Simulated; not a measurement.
# Ionising neptunium step by step, Np to Np²³⁺

One table from this session's results is given with a row withheld; the runs are named, their logs left out.

Program: a radial shooting solver on a logarithmic mesh, Libxc functionals. Level of theory: Dirac Kohn-Sham, PBE, spin-unpolarised, spherical densities, point nucleus; open shells are shared between the two j in proportion to 2j + 1. These are calculated values, not measurements, unless marked.

### The system

- element: neptunium (Z = 93)
- charges: 0 to 23
- first configuration: [Rn] 5f4 6d1 7s2
- last configuration: [Xe] 4f14 5d2

Outer shells as boxes (Hund's rule):

Np
```
[Rn] core
5f [↑ ][↑ ][↑ ][↑ ][  ][  ][  ]
6d [↑ ][  ][  ][  ][  ]
7s [↑↓]
```

Np²³⁺
```
[Xe] core
4f [↑↓][↑↓][↑↓][↑↓][↑↓][↑↓][↑↓]
5d [↑ ][↑ ][  ][  ][  ]
```

Set-up of the first run:

Input:

```text
Z 93
configuration [Rn] 5f4 6d1 7s2
relativity Dirac
functional pbe,pbe
spin unpolarised
j_filling average
nucleus point
c 137.035999084
```

Steps of the session up to this table: Np, [Rn] 5f4 6d1 7s2.

One of the session's tables, all rows but one given; the rest of the session is left out.

It belongs to the step «Np, [Rn] 5f4 6d1 7s2». From the orbitals of this run (lengths in bohr):

| level | <r> | outermost maximum (interpolated) | 90 % within | nodes |
| --- | --- | --- | --- | --- |
| 6s1/2 | 1.439 | 1.32 | 2.04 | 5 |
| 6p1/2 | 1.610 | 1.44 | 2.32 | 4 |
| 6p3/2 | 1.854 | 1.63 | 2.69 | 4 |
| 5f5/2 | ? | ? | ? | ? |
| 7s1/2 | 4.002 | 3.42 | 5.87 | 6 |
| 5f7/2 | 1.443 | 1.03 | 2.37 | 1 |
| 6d3/2 | 3.118 | 2.29 | 4.96 | 3 |
| 6d5/2 | 3.359 | 2.43 | 5.39 | 3 |

**Question.** Estimate the row for 5f5/2.

The run gave: <r>: 1.392; outermost maximum (interpolated): 1.01; 90 % within: 2.27; nodes: 1. In the column «<r>» it is the lowest.

Caveats from the session: Spin polarisation and multiplet splitting are left out, so open shells lie too high by an amount that depends on their filling.

Time and hardware: 24 timed runs behind this took 0.19 to 4 s of wall time each (median 0.22 s), on one thread (processor not recorded).
